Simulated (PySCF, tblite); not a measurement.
# C₄H₈BNO₂: geometry, infrared bands and NMR shifts

What infrared bands and NMR shifts should C₄H₈BNO₂ (`COC[B@@-]1(O)CC#[N+]1`) show?

The runs use tblite 0.8.0 and PySCF 2.14.0, with density-fitted response routines of our own; the level of theory stands in each step. All values are computed, except where a source is named. Atoms count from 0, in the outputs and in this text.

### 1 The starting structure

16 atoms, charge 0, multiplicity 1; geometry from: force field or distance geometry start.

Bonds of the start (Å): C0–O1 1.41, O1–C2 1.43, C2–B3 1.62, B3–O4 1.47, B3–C5 1.63, C5–C6 1.43, C6–N7 1.15, N7–B3 1.54, C0–H8 1.11, C0–H9 1.10, C0–H10 1.12, C2–H11 1.12, C2–H12 1.10, O4–H13 0.99, C5–H14 1.11, C5–H15 1.11.

### 2 Relaxing the molecule with GFN2-xTB

Job settings and geometry (Å):

```
{"job": {"kind": "relax", "xc": "GFN2-xTB", "basis": "xTB"}, "charge": 0, "multiplicity": 1}
C     -1.933200    -2.341400    -0.488600
O     -1.083700    -1.265900    -0.178900
C     -0.507800    -1.493500     1.109600
B      0.472300    -0.253000     1.455300
O      1.588600    -0.128800     0.506500
C     -0.285000     1.158800     1.737900
C      0.390300     0.691500     2.906900
N      0.979400    -0.298800     2.907300
H     -2.369500    -2.158700    -1.491500
H     -1.394200    -3.305200    -0.525800
H     -2.788700    -2.405800     0.233000
H     -1.313800    -1.547600     1.888400
H      0.078400    -2.426000     1.130400
H      2.160600    -0.931200     0.624900
H     -1.388900     1.122700     1.832200
H      0.202600     2.055700     1.310600
```

Command:

```bash
$ OMP_NUM_THREADS=1 python probes_run.py task.json out
```

The driver reads the jobs from task.json and runs them one after another.

The log of the run:

```text
step      E/eV     max force
  0    -675.31508    7.104
  1    -675.43706    7.939
  2    -675.99263    3.044
  3    -676.17225    3.761
  4    -676.31644    1.990
  5    -676.52959    4.842
  6    -676.66229    2.215
  7    -676.91683    1.777
  8    -677.00931    0.958
  9    -677.08989    0.859
 10    -677.25739    0.791
 11    -677.31918    0.966
 12    -677.41142    0.902
 13    -677.49265    2.118
 14    -677.56754    1.153
 15    -677.63081    1.655
 16    -677.69318    1.116
 17    -677.74353    0.516
 18    -677.77903    0.565
 19    -677.81537    0.484
 20    -677.83284    0.329
 21    -677.84389    0.339
 22    -677.85528    0.302
 23    -677.86902    0.361
 24    -677.88327    0.363
 25    -677.89212    0.520
 26    -677.89321    1.036
 27    -677.90335    0.190
 28    -677.90666    0.125
 29    -677.91202    0.232
 30    -677.91544    0.193
 31    -677.91911    0.136
 32    -677.92193    0.106
 33    -677.92417    0.105
 34    -677.92526    0.086
 35    -677.92595    0.064
 36    -677.92650    0.058
 37    -677.92709    0.070
 38    -677.92787    0.079
 39    -677.92885    0.092
 40    -677.92990    0.091
 41    -677.93091    0.093
 42    -677.93197    0.089
 43    -677.93313    0.088
 44    -677.93422    0.090
 45    -677.93508    0.083
 46    -677.93586    0.069
 47    -677.93672    0.071
 48    -677.93759    0.074
 49    -677.93822    0.089
 50    -677.93861    0.091
 51    -677.93898    0.075
 52    -677.93944    0.057
 53    -677.93993    0.051
 54    -677.94034    0.048
 55    -677.94068    0.052
 56    -677.94101    0.046
 57    -677.94136    0.052
 58    -677.94165    0.067
 59    -677.94188    0.072
 60    -677.94213    0.068
 61    -677.94256    0.067
 62    -677.94332    0.078
 63    -677.94437    0.112
 64    -677.94532    0.067
 65    -677.94589    0.051
 66    -677.94629    0.048
 67    -677.94676    0.055
 68    -677.94759    0.081
 69    -677.94868    0.075
 70    -677.94983    0.113
 71    -677.95069    0.113
 72    -677.95207    0.141
 73    -677.95368    0.147
 74    -677.95701    0.155
 75    -677.96161    0.303
 76    -677.96675    0.805
 77    -677.97017    0.639
 78    -677.98487    0.388
 79    -677.99596    0.457
 80    -678.00364    0.392
 81    -678.00287    1.949
 82    -678.01939    0.661
 83    -678.02489    0.388
 84    -678.03402    0.575
 85    -678.03994    0.465
 86    -678.04808    0.343
 87    -678.05851    0.188
 88    -678.06365    0.232
 89    -678.06909    0.159
 90    -678.07194    0.307
 91    -678.07444    0.594
 92    -678.07660    0.730
 93    -678.08162    0.194
 94    -678.08424    0.150
 95    -678.08753    0.130
 96    -678.09295    0.157
 97    -678.09675    0.282
 98    -678.10079    0.263
 99    -678.10415    0.396
100    -678.10695    0.305
101    -678.11022    0.202
102    -678.11383    0.287
103    -678.11685    0.170
104    -678.11944    0.185
105    -678.12124    0.090
106    -678.12198    0.066
107    -678.12251    0.113
108    -678.12321    0.099
109    -678.12440    0.103
110    -678.12589    0.088
111    -678.12723    0.074
112    -678.12852    0.079
113    -678.12976    0.107
114    -678.13090    0.190
115    -678.13152    0.109
116    -678.13190    0.116
117    -678.13215    0.072
118    -678.13244    0.048
119    -678.13267    0.050
120    -678.13289    0.035
121    -678.13305    0.021
122    -678.13318    0.024
123    -678.13331    0.029
124    -678.13348    0.040
125    -678.13367    0.041
126    -678.13383    0.033
127    -678.13396    0.022
128    -678.13407    0.020
129    -678.13415    0.022
130    -678.13421    0.019
131    -678.13424    0.018
132    -678.13427    0.014
133    -678.13431    0.013
134    -678.13433    0.009
```

Relaxation path: (not every step is listed)

| step | energy from step 0 (eV) | largest force (eV/Å) |
| --- | --- | --- |
| 0 | 0.0000 | 7.1043 |
| 1 | -0.1220 | 7.9394 |
| 2 | -0.6775 | 3.0437 |
| 3 | -0.8572 | 3.7613 |
| 4 | -1.0014 | 1.9897 |
| 5 | -1.2145 | 4.8418 |
| 6 | -1.3472 | 2.2150 |
| 7 | -1.6018 | 1.7771 |
| 8 | -1.6942 | 0.9579 |
| 20 | -2.5178 | 0.3290 |
| 32 | -2.6069 | 0.1062 |
| 44 | -2.6191 | 0.0905 |
| 56 | -2.6259 | 0.0456 |
| 68 | -2.6325 | 0.0812 |
| 80 | -2.6886 | 0.3917 |
| 92 | -2.7615 | 0.7305 |
| 104 | -2.8044 | 0.1853 |
| 116 | -2.8168 | 0.1162 |
| 128 | -2.8190 | 0.0204 |
| 129 | -2.8191 | 0.0222 |
| 130 | -2.8191 | 0.0190 |
| 131 | -2.8192 | 0.0181 |
| 132 | -2.8192 | 0.0139 |
| 133 | -2.8192 | 0.0130 |
| 134 | -2.8193 | 0.0093 |

Close pairs (by a distance rule), those that changed most:

| bond | before (Å) | after (Å) | change (Å) |
| --- | --- | --- | --- |
| B3–N7 | 1.539 | 3.541 | +2.002 |
| B3–C6 | 1.734 | 2.548 | +0.814 |
| B3–O4 | 1.470 | 1.326 | -0.145 |
| O4–H13 | 0.992 | 0.962 | -0.031 |
| C0–H10 | 1.121 | 1.097 | -0.024 |
| B3–C5 | 1.627 | 1.605 | -0.022 |
| C2–H11 | 1.122 | 1.101 | -0.021 |
| C0–H8 | 1.109 | 1.089 | -0.020 |

The end geometry stands in the next job.

### 3 Vibrational analysis with GFN2-xTB

Job settings and geometry (Å):

```
{"job": {"kind": "ir", "xc": "GFN2-xTB", "basis": "xTB"}, "charge": 0, "multiplicity": 1}
C     -1.712556    -2.858013    -0.450785
O     -0.857460    -1.745662    -0.407860
C     -0.727188    -1.187338     0.896663
B      0.262013     0.071218     0.824248
O      0.817758     0.424323    -0.326234
C      0.602553     0.941451     2.128671
C      0.137510     0.357819     3.352972
N     -0.235898    -0.117658     4.324664
H     -1.733782    -3.200481    -1.484064
H     -1.346760    -3.664612     0.196149
H     -2.728257    -2.590149    -0.134340
H     -1.719977    -0.901585     1.278431
H     -0.350925    -1.952743     1.593376
H      0.568679    -0.130203    -1.071547
H      0.150332     1.932142     2.031457
H      1.681433     1.094460     2.206415
```

The log of the run:

```text
mode    cm-1     km/mol
  1     -11.9      9.33
  2      76.6      6.35
  3      84.2      3.39
  4      93.8      4.94
  5     161.4      1.25
  6     229.7      5.40
  7     282.2      4.16
  8     338.5      0.59
  9     363.3     10.34
 10     387.8      0.40
 11     429.9      9.35
 12     545.8     10.34
 13     661.7    101.13
 14     743.1      8.70
 15     760.0     34.52
 16     860.3    122.04
 17     923.0    103.42
 18     982.3      1.41
 19    1015.6     36.55
 20    1072.2      3.22
 21    1101.5    138.69
 22    1134.9      5.26
 23    1135.7    132.42
 24    1166.0    103.60
 25    1191.2     26.83
 26    1200.8     22.39
 27    1308.4     19.40
 28    1349.8    336.70
 29    1402.0     41.32
 30    1409.3      1.08
 31    1468.9      5.43
 32    1470.5     10.44
 33    1492.5      2.43
 34    2408.0    246.84
 35    2837.9     55.86
 36    2878.6     39.50
 37    2899.9     55.26
 38    2923.7     51.97
 39    2960.1      7.38
 40    2979.6      7.36
 41    3021.4     27.31
 42    3539.7     53.18
```

The strongest bands and the atoms that carry them (share of the mass-weighted mode):

| cm⁻¹ | km/mol | atoms |
| --- | --- | --- |
| 662 | 101.1 | H13 36 %, H12 12 %, H11 11 % |
| 860 | 122.0 | B3 26 %, C2 18 %, H12 15 %, H11 15 % |
| 923 | 103.4 | H13 37 %, B3 16 %, C2 13 % |
| 1102 | 138.7 | O1 53 %, C0 28 %, C2 13 % |
| 1136 | 132.4 | B3 36 %, H13 19 % |
| 1166 | 103.6 | H8 23 %, C0 16 %, O1 15 %, B3 12 % |
| 1350 | 336.7 | B3 62 %, O4 23 % |
| 2408 | 246.8 | C6 60 %, N7 39 % |

The optimised geometry no longer has the bonds of the starting formula, so what follows describes that rearranged structure.

### 4 Nuclear shieldings: PBE0/pcSseg-1

Settings changed since step 3:

```diff
@@ -1,2 +1,2 @@
-{"job": {"kind": "ir", "xc": "GFN2-xTB", "basis": "xTB"}, "charge": 0, "multiplicity": 1}
+{"job": {"kind": "nmr", "xc": "PBE0", "basis": "pcSseg-1"}, "charge": 0, "multiplicity": 1}
 C     -1.712556    -2.858013    -0.450785
```

With the program's defaults for keys left out, this is: GIAO PBE0/pcSseg-1 NMR shielding, non-relativistic, gas phase.

The log of the run:

```text
coarse grid: 13624 points
cycle   1  E = -386.6338739511  dE =  1.028e+00  |g| = 8.431e-01  |ddm| = 3.498e+00
cycle   2  E = -386.3747294512  dE =  2.591e-01  |g| = 1.434e+00  |ddm| = 1.664e+00
cycle   3  E = -386.7616850571  dE = -3.870e-01  |g| = 2.223e-01  |ddm| = 1.118e+00
cycle   4  E = -386.7707769615  dE = -9.092e-03  |g| = 9.834e-02  |ddm| = 1.983e-01
cycle   5  E = -386.7726570209  dE = -1.880e-03  |g| = 2.351e-02  |ddm| = 7.979e-02
cycle   6  E = -386.7727763777  dE = -1.194e-04  |g| = 4.210e-03  |ddm| = 1.878e-02
cycle   7  E = -386.7727795875  dE = -3.210e-06  |g| = 1.651e-03  |ddm| = 4.004e-03
final grid: 132424 points
cycle   8  E = -386.8377928015  dE = -3.682e-05  |g| = 1.238e-02  |ddm| = 2.544e-02
cycle   9  E = -386.8377630726  dE =  2.973e-05  |g| = 1.801e-02  |ddm| = 1.730e-02
cycle  10  E = -386.8378222061  dE = -5.913e-05  |g| = 1.520e-03  |ddm| = 1.049e-02
cycle  11  E = -386.8378226950  dE = -4.889e-07  |g| = 1.359e-04  |ddm| = 1.242e-03
cycle  12  E = -386.8378226970  dE = -1.983e-09  |g| = 9.923e-05  |ddm| = 1.570e-04
cycle  13  E = -386.8378226985  dE = -1.552e-09  |g| = 5.495e-05  |ddm| = 9.036e-05
cycle  14  E = -386.8378226992  dE = -6.238e-10  |g| = 8.102e-06  |ddm| = 4.157e-05
converged SCF energy = -386.8378226992

GIAO shielding tensors (ppm)
atom      isotropic    diamagn.    paramagn.     s11        s22        s33       span
  0 C      123.448     242.325    -118.877     93.406     93.630    183.308     89.903
  1 O      336.704     402.237     -65.532    321.025    332.113    356.976     35.951
  2 C      115.838     256.334    -140.496     85.637     89.616    172.260     86.623
  3 B       52.430     189.518    -137.088     15.076     40.652    101.562     86.486
  4 O      151.203     390.335    -239.132    -26.940    144.582    335.967    362.907
  5 C      180.612     254.034     -73.422    171.937    179.460    190.440     18.504
  6 C       63.553     258.493    -194.941    -53.128    -46.805    290.591    343.719
  7 N      -27.543     339.250    -366.793   -199.859   -191.698    308.929    508.788
  8 H       27.833      28.704      -0.871     23.694     25.423     34.382     10.688
  9 H       28.363      28.291       0.072     24.947     25.883     34.258      9.311
 10 H       28.374      28.761      -0.386     24.950     25.881     34.291      9.341
 11 H       28.196      34.315      -6.119     24.354     27.072     33.161      8.808
 12 H       28.045      33.721      -5.676     24.090     26.741     33.302      9.212
 13 H       24.265      33.135      -8.870     17.742     24.967     30.085     12.342
 14 H       29.870      28.869       1.001     24.911     28.766     35.932     11.022
 15 H       29.777      27.991       1.786     24.571     28.991     35.769     11.198
```

Wall time 54 s (1 thread of Arm Neoverse N1, shared host); peak memory 0.86 GiB.

Shifts follow as δ = σ(reference) − σ, with reference shieldings (ppm) from runs at the same level and on the same kind of geometry: 1H TMS 31.72, 13C TMS 186.9, 15N NH3 267.7, 17O H2O 336.1, 11B BF3·OEt2 100.1. The references are single molecules in the gas phase, so shifts against H2O, NH3, PH3, H3PO4 or CFCl3 are not on the usual liquid scales and can be off by tens of ppm. Each atom is listed at this fixed geometry, with no averaging over motion; a spectrum would average atoms that exchange fast.

| atoms | σ (ppm) | δ (ppm) |
| --- | --- | --- |
| C6 | 63.6 | 123.4 |
| C2 | 115.8 | 71.1 |
| C0 | 123.4 | 63.5 |
| C5 | 180.6 | 6.3 |
| H13 | 24.26 | 7.45 |
| H8 | 27.83 | 3.88 |
| H12 | 28.04 | 3.67 |
| H11 | 28.20 | 3.52 |
| H9 | 28.36 | 3.35 |
| H10 | 28.37 | 3.34 |
| H15 | 29.78 | 1.94 |
| H14 | 29.87 | 1.85 |
| O4 | 151.2 | 184.9 |
| O1 | 336.7 | -0.6 |
| B3 | 52.4 | 47.6 |
| N7 | -27.5 | 295.3 |

The run also stored atomic charges by several schemes (e):

| atoms | Mulliken | IAO | Hirshfeld | ESP fit |
| --- | --- | --- | --- | --- |
| C0 | -0.02 | -0.20 | -0.04 | -0.24 |
| O1 | -0.56 | -0.40 | -0.15 | -0.30 |
| C2 | -0.18 | -0.23 | -0.08 | -0.15 |
| B3 | 0.57 | 0.44 | 0.24 | 0.62 |
| O4 | -0.35 | -0.50 | -0.23 | -0.62 |
| C5 | -0.44 | -0.47 | -0.11 | -0.62 |
| C6 | 0.02 | 0.15 | 0.08 | 0.45 |
| N7 | -0.25 | -0.27 | -0.24 | -0.52 |

Mayer bond orders: C0–O1 0.93, O1–C2 0.87, C2–B3 0.97, B3–O4 1.41, B3–C5 0.89, C5–C6 1.05, C6–N7 3.06, N7–B3 0.01.


The fields below are evaluated on a grid from the run's orbitals.

Frontier orbitals at PBE0/pcSseg-1, with the share of their density that lies nearest to each atom:

| orbital | energy (eV) | lies on |
| --- | --- | --- |
| HOMO | -7.79 | O1 65 %; 4 H atoms about 7 % each |
| LUMO | -0.04 | B3 52 %; O4 13 %; H14 8 % |

ELF in a plane through or near 10 of the atoms.

Ten even steps from ' ' (0.00) to '@' (1.00):
```
                                                        
                                                        
                                                        
                        ::::..::==--                    
                      ::%%%%****%%**::                  
                        %%@@%%==%%**..                  
          ..      ::==  --%%##--**--                    
        @@@@%%..  **%%**    ++**++::::::----..          
      ==@@@@@@##::##==**--++****++@@**++##++::          
      ++@@@@@@##==%%--%%++##@@==::@@..==**++::          
        ++****::--++==++..--****::++******::            
          ..--++++==  --**==--..  ++%%####==..          
            ..====::  ::====..  ..**..**++**--..        
                                ::##%%%%%%**--..        
                                ::**++==****==..        
                                --##@@@@@@%%==..        
                                ::##%%@@%%##--          
                                  ::++++++::            
                                                        
                                                        
```
The map spans 12.4 Å across and 9.9 Å up, centred on the molecule. Atoms in the plane (x, y in Å): C0 (-2.7, -0.2), O1 (-1.6, 0.6), C2 (-0.4, -0.2), B3 (0.9, 0.8), O4 (0.7, 2.1), C5 (2.4, 0.2), C6 (2.5, -1.2), N7 (2.5, -2.4), H8 (-3.6, 0.5), H13 (-0.2, 2.3).

On the surface of density 0.002 e/bohr³ the electrostatic potential runs from -1.86 V near N7 to 1.91 V near H13.

### 5 Results

| quantity | value |
| --- | --- |
| strongest single infrared mode (GFN2-xTB) | 1350 cm⁻¹, 337 km/mol |
| zero-point energy (GFN2-xTB) | 76.2 kcal/mol |
| 13C shifts against TMS (PBE0/pcSseg-1) | 123.4, 71.1, 63.5, 6.3 ppm |
| 1H shifts against TMS (PBE0/pcSseg-1) | 7.45, 3.88, 3.67, 3.52, 3.35, 3.34, 1.94, 1.85 ppm |
| 17O shifts against H2O (PBE0/pcSseg-1) | 184.9, -0.6 ppm |
| 11B shifts against BF3·OEt2 (PBE0/pcSseg-1) | 47.6 ppm |
| 15N shifts against NH3 (PBE0/pcSseg-1) | 295.3 ppm |
| surface potential, least and greatest | -1.86 V and 1.91 V |

In words: The optimisation took 134 steps and gained 2.819 eV; among the close pairs (by a distance rule), B3–N7 changed most, from 1.539 to 3.541 Å. The lowest mode is slightly imaginary (12i cm⁻¹), a soft motion within the noise of the Hessian, so the minimum is not strictly shown. The strongest single mode, at 1350 cm⁻¹, moves mainly B3. Unscaled tight-binding wavenumbers are off by several per cent, some by more. Its intensities can rank the bands wrongly. The structure rearranged or came apart on optimisation; the results belong to the end geometry, not to the formula as drawn. Shifts at one fixed geometry are not the observed spectrum, which averages over the motion. At PBE0/pcSseg-1: The widest tensor belongs to N7: span 509 ppm, with a paramagnetic part of -367 ppm.
